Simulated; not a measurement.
# OsPd4: what a guessed cell relaxes into, part 2 of 2

The task: take a trial cell of OsPd4 to zero force and stress.

DFT PBE, scalar-relativistic, plane waves, PAW.

### 4 Spin check on a coarse mesh

The input, input.yaml:

```yaml
crystal:
  lattice:
    - [4.6902329937, 0.0, 0.0]
    - [0.0, 4.6902329937, 0.0]
    - [0.0, 0.0, 4.6902329937]
  atoms:
    - { symbol: Pd, position: [0.5, 0.0, 0.0], spin: 1.0 }
    - { symbol: Pd, position: [0.0, 0.5, 0.0], spin: 1.0 }
    - { symbol: Pd, position: [0.0, 0.0, 0.5], spin: 1.0 }
    - { symbol: Pd, position: [0.0, 0.0, 0.0], spin: 1.0 }
    - { symbol: Os, position: [0.5, 0.5, 0.5], spin: 1.0 }
basis:
  ecutwfc: 420
kpoints:
  mp_grid: { grid: [4, 4, 4] }
hamiltonian:
  xc: pbe
scf:
  occupations: { method: gaussian, width: 0.1 }
  lower_state_search: "off"
output:
  forces: true
  stress: true
  eigenvalues: true
  populations: true
magnetization:
  spin_polarized: true
```

Command:

```bash
dft run input.yaml --threads 1 --pin off --max-ram 2560MiB --backend cpu --events-out ev --progress --plain --runs-dir out
```

Log (excerpt; [...] marks lines left out):

```text
[...]
SCF converged after 22 iterations
Magnetization: 3.5577 μB (45.7789 up, 42.2211 down)
Absolute magnetization: 3.7173 μB (∫|ρ↑−ρ↓|, with the PAW one-centre terms)
Spin contamination: 0.1429 ħ² per cell (⟨S²⟩ above its minimum at these occupations)
Per-site moments (μB) at R_I (Å): [(0.18861590268292291, 0.967360554950625), (0.18861590268292297, 0.967360554950625), (0.18861590268292303, 0.967360554950625), (0.1502731078775774, 0.967360554950625), (2.734888428538234, 1.3680544165159376)]
Free energy (F): -39266.512969 eV
[...]
E sigma→0 (E₀):  -39266.496049 eV
Entropy (-TS):   -0.033840 eV (-6.768 meV/atom)
Fermi energy:    13.610457 eV
[...]
--- Forces (eV/Å), atoms counted from 1 ---
  atom   1  Pd     0.00000000    -0.00000000     0.00000000
  atom   2  Pd     0.00000000    -0.00000000     0.00000000
  atom   3  Pd     0.00000000     0.00000000    -0.00000000
  atom   4  Pd    -0.00000000     0.00000000     0.00000000
  atom   5  Os     0.00000000    -0.00000000    -0.00000000
[...]
--- Stress (GPa, compression-positive) ---
        2.953700       0.000000       0.000000
        0.000000       2.953700       0.000000
        0.000000       0.000000       2.953700
  P = ⅓ Tr σ = 2.9537 GPa (29.537 kbar)
--- Band table (eV; the first three rows and the last of 20) ---
[...]
--- Löwdin populations: 5 sites ---
  site symbol       q [e]    m [muB]
     0     Pd     17.3660     0.1779
     1     Pd     17.3660     0.1779
     2     Pd     17.3660     0.1779
     3     Pd     17.2403     0.1408
     4     Os     16.2936     2.9076
  spilling = 0.026908 (of n_electrons = 88.000000)
```

It took 14 s on 1 thread of Arm Neoverse V1, shared host; peak memory 0.4 GiB.

Per atom:

| atom | moment in the atom's sphere (μB) | Löwdin electrons |
| --- | --- | --- |
| Pd1 | 0.19 | 17.37 |
| Pd2 | 0.19 | 17.37 |
| Pd3 | 0.19 | 17.37 |
| Pd4 | 0.15 | 17.24 |
| Os5 | 2.73 | 16.29 |

The Löwdin counts miss 2.37 of the 88 electrons, which the atomic orbitals do not span, so they are no charges.

The same cell is solved with trial moments on Os and Pd. The largest site moment that stays is 2.73 μB and the cell's total 3.56 μB. The workflow keeps spin only above 0.25 μB on a site, so spin is kept from here on.

### 5 Final relaxation

The end of the coarse run is made exact in the group found at a tolerance of 0.06 Å and reduced to its primitive cell.

The input, input.yaml:

```yaml
crystal:
  lattice:
    - [4.6902329937, 0.0, 0.0]
    - [0.0, 4.6902329937, 0.0]
    - [0.0, 0.0, 4.6902329937]
  atoms:
    - { symbol: Pd, position: [0.5, 0.0, 0.0], spin: 0.21 }
    - { symbol: Pd, position: [0.0, 0.5, 0.0], spin: 0.21 }
    - { symbol: Pd, position: [0.0, 0.0, 0.5], spin: 0.21 }
    - { symbol: Pd, position: [0.0, 0.0, 0.0], spin: 0.17 }
    - { symbol: Os, position: [0.5, 0.5, 0.5], spin: 3.01 }
basis:
  ecutwfc: 420
kpoints:
  mp_grid: { grid: [8, 8, 8] }
hamiltonian:
  xc: pbe
scf:
  occupations: { method: gaussian, width: 0.1 }
output:
  forces: true
  stress: true
  eigenvalues: true
  populations: true
  write_density: true
  write_potential: true
  elf: true
  volumetric_format: npy
magnetization:
  spin_polarized: true
relax:
  adjacent_minimum: "off"
  f_tol: 0.01
  max_steps: 80
  cell: { stress_tol: 0.05 }
```

Command:

```bash
dft run input.yaml --threads 1 --pin off --max-ram 2560MiB --backend cpu --events-out ev --progress --plain --runs-dir out
```

Log:

```text
Warning: RAYON_NUM_THREADS=1 ignored (pool sized by the plan → 1); use --threads N
[... 9 set-up lines as earlier in the session ...]
Crystal: 5 atoms, lattice volume = 103.177 Å³
Basis set: ecut = 420 eV, 2007 PW (Γ), exchange–correlation on 64×64×64 points (8 copies of the dense FFT grid, shifted against one another)
Bands: 56, of which v1, the nominal top of the filled ones, is band 44 counted from 1 (43 counted from 0)
[... 1 set-up line as earlier in the session ...]
Space group: Pm-3m (ITA 221), of the structure as read, at distance tolerance 4.7e-5 Å
Magnetic group: BNS 221.92 (UNI 1594), of the structure as read, at distance tolerance 4.7e-5 Å
k-points: 35 of 512
[... 5 set-up lines as earlier in the session ...]
Initial density: superposition of atomic densities (chi_scale 0.1, normalization cell)
Starting moments: Σ|m| = 3.81 μB on 5 of 5 sites
[... 2 set-up lines as earlier in the session ...]
SCF iter   1: F=—  HF=-39271.479406 eV  |F-HF|=—  |Δ(HF+E_count)|=         —  Δρ=8.81e-2 (↑8.31e-2 ↓8.81e-2)  dr2=5.42e1  dr2_m=2.20e-1  M=2.419 μB ∫|m|=2.722 μB  β_m=0.30  ethr=3.10e-3  ⟨swp⟩=6.0  Hψ=14419  notcnv=0  defer=54
Mixer restart at iter 1: flushing history
preconditioner: auto → Kerker (q_TF=auto, 2.657 Å⁻¹)  [metal: Δε(μ)=0.005 eV  Ē_g=6.709 eV  σ=0.100 eV  W_gap=0.03  n_scr=26 (ndim 8)  ℏωp=25.3 eV  f_vac=0.015  D(μ)=10.73/eV (n_scr^D=146)]
spin=Collinear: Kerker preconditioning applied to the charge; magnetization (m = ρ↑ − ρ↓) channel mixes plain (no charge-response kernel on spin).
SCF iter   2: F=—  HF=-39267.470052 eV  |F-HF|=—  |Δ(HF+E_count)|=    4.01e0  Δρ=3.58e-2 (↑3.22e-2 ↓3.58e-2)  dr2=7.77e0  dr2_m=4.12e-2  M=3.045 μB ∫|m|=3.187 μB  β_m=0.37  ethr=3.10e-3  ⟨swp⟩=2.8  Hψ=8037  notcnv=0  defer=281
SCF iter   3: F=—  HF=-39266.541790 eV  |F-HF|=—  |Δ(HF+E_count)|=   9.28e-1  Δρ=1.57e-2 (↑1.46e-2 ↓1.57e-2)  dr2=1.02e0  dr2_m=1.21e-2  M=3.083 μB ∫|m|=3.221 μB  β_m=0.39  ethr=3.10e-3  ⟨swp⟩=2.1  Hψ=6085  notcnv=0  defer=294
SCF iter   4: F=—  HF=-39266.435328 eV  |F-HF|=—  |Δ(HF+E_count)|=   1.06e-1  Δρ=1.09e-2 (↑8.79e-3 ↓1.09e-2)  dr2=2.15e-1  dr2_m=1.10e-2  M=3.174 μB ∫|m|=3.303 μB  β_m=0.63  ethr=1.16e-3  ⟨swp⟩=1.9  Hψ=4361  notcnv=0  defer=297
SCF iter   5: F=—  HF=-39266.497985 eV  |F-HF|=—  |Δ(HF+E_count)|=         —  Δρ=7.40e-3 (↑3.42e-3 ↓7.40e-3)  dr2=6.36e-2  dr2_m=2.41e-2  M=3.357 μB ∫|m|=3.524 μB  β_m=0.63  ethr=2.44e-4  ⟨swp⟩=2.5  Hψ=7402  notcnv=0  defer=297
Mixer restart at iter 5: flushing history
SCF iter   6: F=—  HF=-39266.505354 eV  |F-HF|=—  |Δ(HF+E_count)|=   7.37e-3  Δρ=3.96e-3 (↑1.75e-3 ↓3.96e-3)  dr2=2.92e-2  dr2_m=5.91e-3  M=3.374 μB ∫|m|=3.548 μB  β_m=0.81  ethr=7.23e-5  ⟨swp⟩=1.5  Hψ=4239  notcnv=0  defer=297
SCF iter   7: F=—  HF=-39266.499806 eV  |F-HF|=—  |Δ(HF+E_count)|=   5.55e-3  Δρ=2.06e-3 (↑7.92e-4 ↓2.06e-3)  dr2=6.69e-3  dr2_m=1.17e-3  M=3.350 μB ∫|m|=3.535 μB  β_m=0.90  ethr=3.32e-5  ⟨swp⟩=2.1  Hψ=5331  notcnv=0  defer=297
SCF iter   8: F=—  HF=-39266.504528 eV  |F-HF|=—  |Δ(HF+E_count)|=   4.72e-3  Δρ=1.00e-3 (↑2.74e-4 ↓1.00e-3)  dr2=1.86e-3  dr2_m=2.81e-4  M=3.340 μB ∫|m|=3.523 μB  β_m=0.95  ethr=7.61e-6  ⟨swp⟩=2.3  Hψ=5962  notcnv=0  defer=290
SCF iter   9: F=—  HF=-39266.505206 eV  |F-HF|=—  |Δ(HF+E_count)|=   6.78e-4  Δρ=3.73e-4 (↑1.74e-4 ↓3.73e-4)  dr2=3.78e-4  dr2_m=2.63e-5  M=3.336 μB ∫|m|=3.519 μB  β_m=0.97  ethr=2.11e-6  ⟨swp⟩=2.0  Hψ=4781  notcnv=0  defer=290
SCF iter  10: F=—  HF=-39266.505226 eV  |F-HF|=—  |Δ(HF+E_count)|=   2.03e-5  Δρ=1.14e-4 (↑3.68e-5 ↓1.14e-4)  dr2=4.37e-5  dr2_m=2.32e-6  M=3.338 μB ∫|m|=3.521 μB  β_m=0.99  ethr=4.29e-7  ⟨swp⟩=2.0  Hψ=5052  notcnv=0  defer=290
SCF iter  11: F=—  HF=-39266.504317 eV  |F-HF|=—  |Δ(HF+E_count)|=   9.09e-4  Δρ=2.04e-5 (↑1.40e-5 ↓2.04e-5)  dr2=1.10e-6  dr2_m=4.48e-8  M=3.337 μB ∫|m|=3.520 μB  β_m=0.99  ethr=4.97e-8  ⟨swp⟩=2.0  Hψ=5511  notcnv=0  defer=290
SCF iter  12: F=—  HF=-39266.504317 eV  |F-HF|=—  |Δ(HF+E_count)|=   3.40e-7  Δρ=6.82e-6 (↑3.64e-6 ↓6.82e-6)  dr2=1.02e-7  dr2_m=6.86e-9  M=3.337 μB ∫|m|=3.519 μB  β_m=0.95  ethr=1.25e-9  ⟨swp⟩=2.0  Hψ=5468  notcnv=0  defer=290
SCF iter  13: F=—  HF=-39266.504317 eV  |F-HF|=—  |Δ(HF+E_count)|=   2.93e-8  Δρ=5.27e-6 (↑2.49e-6 ↓5.27e-6)  dr2=1.05e-7  dr2_m=5.73e-9  M=3.336 μB ∫|m|=3.519 μB  β_m=0.92  ethr=1.16e-10  ⟨swp⟩=2.0  Hψ=6907  notcnv=0  defer=290
SCF iter  14: F=—  HF=-39266.504317 eV  |F-HF|=—  |Δ(HF+E_count)|=   1.03e-9  Δρ=1.22e-6 (↑6.64e-7 ↓1.22e-6)  dr2=5.70e-9  dr2_m=2.14e-10  M=3.336 μB ∫|m|=3.519 μB  β_m=0.96  ethr=1.16e-10  ⟨swp⟩=1.5  Hψ=4069  notcnv=0  defer=290
SCF iter  15: F=-39266.504317 eV  HF=-39266.504317 eV  |F-HF|=5.73e-9  |Δ(HF+E_count)|=  1.38e-10  Δρ=1.11e-6 (↑6.43e-7 ↓1.11e-6)  dr2=6.20e-9  dr2_m=1.23e-10  M=3.336 μB ∫|m|=3.519 μB  ethr=6.48e-12  ⟨swp⟩=10.9  Hψ=23377  notcnv=0
SCF 1 converged in 15 iterations: F = -39266.504317 eV  dr2 = 6.20e-9
relax step   1: F+E_penalty+E_count = -39266.50431742 eV  Δ(F+E_penalty+E_count) = +0.000e0 eV  max|allowed force component| = 2.635e-29 eV/Å  Δτ_max = 0.0000 Å  P = +3.047 GPa  Ω = 103.177 Å³  (15 SCF iters, dr2 threshold 1.00e-7 eV, accepted)
[... 23 lines left out ...]
relax step   2: F+E_penalty+E_count = -39266.53398983 eV  Δ(F+E_penalty+E_count) = -2.967e-2 eV  max|allowed force component| = 2.840e-29 eV/Å  Δτ_max = 0.0000 Å  P = -0.090 GPa  Ω = 106.657 Å³  energy of the carried Pulay correction = -1.262e-3 eV  (11 SCF iters, dr2 threshold 5.00e-7 eV, accepted)
[... 12 lines left out ...]
relax step   3: F+E_penalty+E_count = -39266.53405770 eV  Δ(F+E_penalty+E_count) = -6.787e-5 eV  max|allowed force component| = 1.275e-29 eV/Å  Δτ_max = 0.0000 Å  P = -0.006 GPa  Ω = 106.554 Å³  energy of the carried Pulay correction = -1.225e-3 eV  (8 SCF iters, dr2 threshold 2.03e-8 eV, accepted)
[... 16 lines left out ...]
relax step   4: F+E_penalty+E_count = -39266.53511363 eV  Δ(F+E_penalty+E_count) = -1.056e-3 eV  max|allowed force component| = 2.193e-29 eV/Å  Δτ_max = 0.0000 Å  P = -0.020 GPa  Ω = 106.554 Å³  stress off target by 2.03e-2 GPa  SCF on the basis re-selected at this cell (its energy is not comparable with the rows above)  (12 SCF iters)
basis re-selected at this cell: Δ(F+E_penalty+E_count) = -1.056e-3 eV, ΔP = -0.014 GPa vs the last step (what re-selecting the basis moved, of the pressure what is left beyond the Pulay correction that the steps carried, after the strain that the cell walked since its last selection, with what the two solves' SCF thresholds leave and, on support functions, any second-order correction that the steps lacked; it is no measure of the basis error at this ecutwfc). This SCF's stress stands 2.03e-2 GPa from its target on what of the cell is left free (relax.cell.stress_tol is 5.00e-2 GPa) and its largest allowed force component is 2.19e-29 eV/Å (relax.f_tol is 1.00e-2 eV/Å): within both
SCF converged after 12 iterations
Magnetization: 3.4208 μB (45.7104 up, 42.2896 down)
Absolute magnetization: 3.6210 μB (∫|ρ↑−ρ↓|, with the PAW one-centre terms)
Spin contamination: 0.1953 ħ² per cell (⟨S²⟩ above its minimum at these occupations)
Per-site moments (μB) at R_I (Å): [(0.1432499680599172, 0.9777998050318026), (0.14324996805991727, 0.9777998050318026), (0.14324996805991666, 0.9777998050318026), (0.09159086847281382, 0.9777998050318026), (2.8141390113471805, 1.3828177455617434)]
Free energy (F): -39266.535114 eV
Harris-Foulkes:  -39266.535114 eV  (|F-HF|=7.28e-12)
Internal energy: -39266.489887 eV  (E = F + TS)
E sigma→0 (E₀):  -39266.512501 eV
Entropy (-TS):   -0.045226 eV (-9.045 meV/atom)
Fermi energy:    12.963085 eV
--- Per-component energies (eV) ---
  E_band       = -1280.533331
  E_kinetic    = 2616.806151
  E_local      = -11652.158377  (includes V_loc(G=0)·N_el)
  E_nonlocal   = 871.198635
  E_hartree    = 4767.763253
  E_xc         = -932.524637
  E_vxc        = -1118.060835  (∫ρ·V_xc dr)
  E_paw        = -24016.892460  (= ΣΔE_a)
  E_vpaw       = -1533.846333  (= ΣTr[D̂ρ^β])
  E_aug_tail   = 0.000665  (compensation charges beyond the density's cutoff)
  E_ewald      = -10920.683118
  E_smearing   = -0.045226  (= −TS)
  E_closure    = 0.000000  (closes the sum)
  Σ components = -39266.535114   (vs F -39266.535114, Δ=0.00e0)
--- Forces (eV/Å), atoms counted from 1 ---
  atom   1  Pd     0.00000000    -0.00000000     0.00000000
  atom   2  Pd     0.00000000     0.00000000    -0.00000000
  atom   3  Pd     0.00000000     0.00000000     0.00000000
  atom   4  Pd     0.00000000    -0.00000000     0.00000000
  atom   5  Os     0.00000000     0.00000000    -0.00000000
  max |Σ_I F_I| component: 5.86e-29 eV/Å
--- Stress (GPa, compression-positive) ---
       -0.020331       0.000000       0.000000
        0.000000      -0.020331      -0.000000
        0.000000      -0.000000      -0.020331
  P = ⅓ Tr σ = -0.0203 GPa (-0.203 kbar)
--- Band table (eV; the first three rows and the last of 70) ---
  k-point 0 ↑: bands = ["-73.5419", "-71.5374", "-70.9079", "-70.9079", "-70.8931", "-37.6308", "-37.6308", "-37.6308", "-36.6088", "-36.6088", "-36.6088", "-36.5292", "-36.5292", "-36.5292", "-36.5172", "-36.5172", "-36.5172", "-33.0972", "-33.0972", "-33.0972", "6.9224", "7.4077", "7.4077", "7.9332", "7.9332", "7.9332", "8.7490", "9.6147", "9.6147", "10.4399", "10.4399", "10.4399", "11.7631", "11.7631", "11.7631", "11.8080", "11.8080", "12.0049", "12.3866", "12.3866", "12.3866", "13.0172", "13.0172", "13.0172", "13.8057", "13.8057", "14.5651", "14.5651", "14.5651", "16.3749", "19.7599", "19.7599", "20.8921", "20.8921", "20.8921", "21.5349"]
[... 3 lines left out ...]
--- Relaxed structure (3 steps of the walk, 3 accepted, 1 SCFs on fresh bases) ---
  F+E_penalty+E_count = -39266.53511363 eV   max|allowed force component| = 2.193e-29 eV/Å   (the final SCF, on the basis selected at the relaxed cell)
  cell:  # Å, volume = 106.5536 Å³
    - [4.740847539548134, 1.2839532962581572e-34, 3.851859888774472e-34]
    - [1.2839532962581572e-34, 4.740847539548134, -5.135813185032629e-34]
    - [-1.2839532962581572e-34, -5.7777898331617076e-34, 4.740847539548134]
  atoms:
    - { symbol: Pd, position: [0.5, 4.705085506246853e-36, -2.053128220894547e-36] }
    - { symbol: Pd, position: [-1.2318769325370852e-35, 0.5, -2.480863266914237e-36] }
    - { symbol: Pd, position: [-1.9162530061694171e-35, -2.99414532214503e-36, 0.5] }
    - { symbol: Pd, position: [1.3687521472621752e-36, -3.421880368132056e-36, -7.699230828354544e-37] }
    - { symbol: Os, position: [0.5, 0.5, 0.5] }
--- Löwdin populations: 5 sites ---
  site symbol       q [e]    m [muB]
     0     Pd     17.3729     0.1313
     1     Pd     17.3729     0.1313
     2     Pd     17.3729     0.1313
     3     Pd     17.2420     0.0676
     4     Os     16.2750     2.9924
  spilling = 0.026867 (of n_electrons = 88.000000)
```

It took 2.5 min on 1 thread of Arm Neoverse V1, shared host; peak memory 0.59 GiB.

Step by step:

| step | E - E(step 1) (eV/cell) | largest force component (eV/Å) | pressure (GPa) | volume (Å³) |
| --- | --- | --- | --- | --- |
| 1 | 0.0000 | 0.0000 | 3.05 | 103.18 |
| 2 | -0.0297 | 0.0000 | -0.09 | 106.66 |
| 3 | -0.0297 | 0.0000 | -0.01 | 106.55 |
| 4 | -0.0308 | 0.0000 | -0.02 | 106.55 |

Step 1 is the start. Step 4 repeats the geometry before it on a plane-wave basis chosen anew for that cell, so its energy need not be comparable with the rows above.

|  | before | after | change |
| --- | --- | --- | --- |
| a (Å) | 4.690 | 4.741 | +1.1 % |
| b (Å) | 4.690 | 4.741 | +1.1 % |
| c (Å) | 4.690 | 4.741 | +1.1 % |
| volume (Å³/atom) | 20.64 | 21.31 | +3.3 % |
| shortest distance (Å) | 2.345 | 2.370 | +1.1 % |
| space group (0.01 Å) | Pm-3m | Pm-3m | same |

Forces and stress were held to the start's 48 operations: a distortion of lower symmetry was not tested.

By site:

| atom | moment in the atom's sphere (μB) | Löwdin electrons |
| --- | --- | --- |
| Pd1 | 0.14 | 17.37 |
| Pd2 | 0.14 | 17.37 |
| Pd3 | 0.14 | 17.37 |
| Pd4 | 0.09 | 17.24 |
| Os5 | 2.81 | 16.27 |

The Löwdin counts miss 2.36 of the 88 electrons, which the atomic orbitals do not span, so they are no charges.

Density in a lattice plane of the grid's cell (edges 4.74 and 4.74 Å, at 0.500 of the third edge), which holds Pd and Os.

Ten even steps from '0' (0.04 e/Å³) to '9' (13.88 e/Å³):
```
986310000000000000001368
653100000000000000000135
221000000000000000000012
000000000000000000000000
000000000000000000000000
000000000000000000000000
000000000011211000000000
000000000134443100000000
000000001245554210000000
000000001355555310000000
000000001245554210000000
000000000134443100000000
000000000011211000000000
000000000000000000000000
000000000000000000000000
000000000000000000000000
221000000000000000000012
653100000000000000000135
986310000000000000001368
997410000000000000001479
```
Columns run along the first of these edges and rows up along the second, over one cell in 24 and 20 even steps from the bottom left corner. Atoms in the plane (fractional): Pd at (1.00, 1.00), Os at (0.50, 0.50).

ELF in the same plane.

Values, 12 rows by 12 columns:
```
0.47 0.53 0.38 0.17 0.14 0.12 0.11 0.12 0.14 0.17 0.38 0.53
0.47 0.38 0.21 0.17 0.19 0.17 0.16 0.17 0.19 0.17 0.21 0.38
0.19 0.17 0.17 0.22 0.26 0.23 0.22 0.23 0.26 0.22 0.17 0.17
0.13 0.14 0.19 0.26 0.31 0.46 0.53 0.46 0.31 0.26 0.19 0.14
0.10 0.12 0.17 0.23 0.46 0.70 0.63 0.70 0.46 0.23 0.17 0.12
0.08 0.11 0.16 0.22 0.53 0.63 0.24 0.63 0.53 0.22 0.16 0.11
0.10 0.12 0.17 0.23 0.46 0.70 0.63 0.70 0.46 0.23 0.17 0.12
0.13 0.14 0.19 0.26 0.31 0.46 0.53 0.46 0.31 0.26 0.19 0.14
0.19 0.17 0.17 0.22 0.26 0.23 0.22 0.23 0.26 0.22 0.17 0.17
0.47 0.38 0.21 0.17 0.19 0.17 0.16 0.17 0.19 0.17 0.21 0.38
0.47 0.53 0.38 0.17 0.14 0.12 0.11 0.12 0.14 0.17 0.38 0.53
0.21 0.47 0.47 0.19 0.13 0.10 0.08 0.10 0.13 0.19 0.47 0.47
```
Columns run along the first of these edges and rows up along the second, over one cell in 12 and 12 even steps from the bottom left corner. Atoms in the plane (fractional): Pd at (1.00, 1.00), Os at (0.50, 0.50).

Both are smooth fields of the valence electrons: close to the nuclei they are not physical.

Spin density (up less down) in a lattice plane of the grid's cell (edges 4.74 and 4.74 Å, at 0.500 of the third edge), which holds Pd and Os.

Values in e/Å³, 12 rows by 12 columns:
```
0.12 0.10 0.01 0.00 0.00 0.00 0.01 0.00 0.00 0.00 0.01 0.10
0.02 0.01 0.00 0.00 0.01 0.02 0.03 0.02 0.01 0.00 0.00 0.01
0.00 0.00 0.00 0.01 0.04 0.10 0.15 0.10 0.04 0.01 0.00 0.00
0.00 0.00 0.01 0.04 0.13 0.38 0.65 0.38 0.13 0.04 0.01 0.00
0.00 0.00 0.02 0.10 0.38 0.63 0.73 0.63 0.38 0.10 0.02 0.00
0.00 0.01 0.03 0.15 0.65 0.73 0.60 0.73 0.65 0.15 0.03 0.01
0.00 0.00 0.02 0.10 0.38 0.63 0.73 0.63 0.38 0.10 0.02 0.00
0.00 0.00 0.01 0.04 0.13 0.38 0.65 0.38 0.13 0.04 0.01 0.00
0.00 0.00 0.00 0.01 0.04 0.10 0.15 0.10 0.04 0.01 0.00 0.00
0.02 0.01 0.00 0.00 0.01 0.02 0.03 0.02 0.01 0.00 0.00 0.01
0.12 0.10 0.01 0.00 0.00 0.00 0.01 0.00 0.00 0.00 0.01 0.10
0.10 0.12 0.02 0.00 0.00 0.00 0.00 0.00 0.00 0.00 0.02 0.12
```
Columns run along the first of these edges and rows up along the second, over one cell in 12 and 12 even steps from the bottom left corner. Atoms in the plane (fractional): Pd at (1.00, 1.00), Os at (0.50, 0.50).

### 6 The same system, input altered

The input, input.yaml:

```yaml
crystal:
  lattice:
    - [4.7408475395, 0.0, 0.0]
    - [0.0, 4.7408475395, 0.0]
    - [0.0, 0.0, 4.7408475395]
  atoms:
    - { symbol: Pd, position: [0.5, 0.0, 0.0], spin: 0.21 }
    - { symbol: Pd, position: [0.0, 0.5, 0.0], spin: 0.21 }
    - { symbol: Pd, position: [0.0, 0.0, 0.5], spin: 0.21 }
    - { symbol: Pd, position: [0.0, 0.0, 0.0], spin: 0.17 }
    - { symbol: Os, position: [0.5, 0.5, 0.5], spin: 3.01 }
basis:
  ecutwfc: "400 K"
kpoints:
  mp_grid: { grid: [8, 8, 8] }
hamiltonian:
  xc: pbe
scf:
  occupations: { method: gaussian, width: 0.1 }
  max_iter: 60
output:
  forces: true
  eigenvalues: true
  stress: true
magnetization:
  spin_polarized: true
```

Command:

```bash
dft run input.yaml --threads 1 --pin off --max-ram 2560MiB --backend cpu --events-out ev --progress --plain --runs-dir out
```

Log:

```text
Error: inconsistent input (basis.ecutwfc, kpoints): the smallest per-k basis holds n_pw = 0 plane waves (k-point 1, counted from 0 among those solved) but the deck needs at least 46 band(s) per channel, and no run solves more bands than the smallest per-k basis has plane waves; raise basis.ecutwfc until the smallest per-k basis, which caps the automatic band count, holds at least 46 plane waves
```

It took 0.07 s on 1 thread of Arm Neoverse V1, shared host; peak memory 0.074 GiB.

### 7 Reading the log

The run ended at the input check. Its message: «inconsistent input (basis.ecutwfc, kpoints): the smallest per-k basis holds n_pw = 0 plane waves (k-point 1, counted from 0 among those solved) but the deck needs at least 46 band(s) per channel ...»

Look at the input: basis.ecutwfc is 400 K. The trouble is the unit typed with the number. At this value the smallest basis holds 0 plane waves, fewer than the 46 bands to be solved.

What to do: set basis.ecutwfc to 420.

### 8 Outcome

The summary covers parts 1 to 2. Changes of volume or cell count from the first structure of part 1.

| quantity | value |
| --- | --- |
| symmetry at the end (tolerance 0.05 Å) | space group Pm-3m (No. 221) |
| conventional cell | a = 4.741 Å, b = 4.741 Å, c = 4.741 Å, α = 90.00°, β = 90.00°, γ = 90.00° |
| volume | 21.31 Å³/atom |
| energy over the elements | +1.89 eV/atom |
| gap on the mesh | none (metal) |
| total moment | 3.42 μB/cell |

What this shows: The space group Pm-3m (No. 221) is kept, and the volume per atom grows by 21.8 % from the first guess. The formation energy is positive, so the separate elements lie lower. No finished test with a distortion of lower symmetry is shown, so the end may be a saddle point. The runs treat Os without spin-orbit coupling. Other magnetic orders were not searched.
